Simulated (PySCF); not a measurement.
**GaF (SMILES [F][Ga]) at B3LYP/STO-3G**

Aim: the vertical ionisation energy of GaF at B3LYP/STO-3G, from 2 runs. 

The results are computed with PySCF 2.14.0.

24 further runs of the same task are left out: 11 that didn't finish, 13 set aside as unsound or not needed.

## (1) Starting point

The species is GaF (2 atoms), meant as a singlet with charge 0. SMILES: `[F][Ga]`. Geometry: a GFN2-xTB relaxation, a rough one for these elements and not checked as a minimum.

Bond lengths: F1–Ga2 1.799 Å.

## (2) A single-point energy at B3LYP/STO-3G

File input.py:

```python
from pyscf import gto, dft

mol = gto.M(
    atom='''
F      0.000000     0.000000     0.000000
Ga     0.000000     0.000000     3.399901
''',
    max_memory=1860,
    unit='bohr',
    basis='sto-3g',
    verbose=3,
)

mf = dft.RKS(mol)
mf.xc = 'b3lyp'
mf.grids.level = 5
mf.conv_tol = 1e-10
mf.kernel()
if not mf.converged:
    mf = mf.newton().run(mf.mo_coeff, mf.mo_occ)

e_tot = mf.e_tot
print('E = %.10f Eh' % e_tot)
```

The run is started by

```sh
OMP_NUM_THREADS=1 python input.py
```

The program printed:

```text
converged SCF energy = -2000.53773168861
E = -2000.5377316886 Eh
```

Run time: 4.5 s. Hardware: 1 thread of Arm Neoverse V1, shared host; peak memory 0.19 GiB.

## (3) The doublet cation, same level

File run.py:

```python
from pyscf import gto, dft

molecule = gto.M(
    atom='''
F      0.000000     0.000000     0.000000
Ga     0.000000     0.000000     1.799150
''',
    spin=1,
    verbose=3,
    charge=1,
    max_memory=1860,
    basis='sto-3g',
)

mf = dft.UKS(molecule)
mf.xc = 'b3lyp'
mf.grids.level = 5
mf.conv_tol = 1e-10
mf.kernel()
if not mf.converged:
    mf = mf.newton().run(mf.mo_coeff, mf.mo_occ)

energy = mf.e_tot
print('E(%s) = %.9f' % ('B3LYP', energy))
```

The run is started by

```sh
OMP_NUM_THREADS=1 python run.py
```

The program printed:

```text
converged SCF energy = -2000.3553267999  <S^2> = 0.75125054  2S+1 = 2.0012502
E(B3LYP) = -2000.355326800
```

Run time: 4.2 s. Hardware: 1 thread of Arm Neoverse V1, shared host; peak memory 0.2 GiB.

## (4) Results

At B3LYP/STO-3G:

| quantity | value |
| --- | --- |
| singlet GaF: total energy | -2000.53773 Eh |
| singlet GaF: dipole moment | 0.91 D |
| singlet GaF: HOMO energy | -1.51 eV |
| singlet GaF: LUMO energy | 0.57 eV |
| singlet GaF: HOMO–LUMO gap | 2.08 eV |
| doublet cation: total energy | -2000.35533 Eh |
| doublet cation: HOMO energy (highest over α and β) | -15.17 eV |
| doublet cation: LUMO energy (lowest over α and β) | -11.39 eV |
| doublet cation: ⟨S²⟩ | 0.751 |
| vertical ionisation energy (to the doublet cation) | 4.963 eV |

What this shows: The vertical ionisation energy comes to 4.96 eV (114 kcal/mol). The negative HOMO energy of the first species, 1.51 eV, lies 3.45 eV below that difference. In a minimal basis such a difference can be off by several eV, whatever the method.
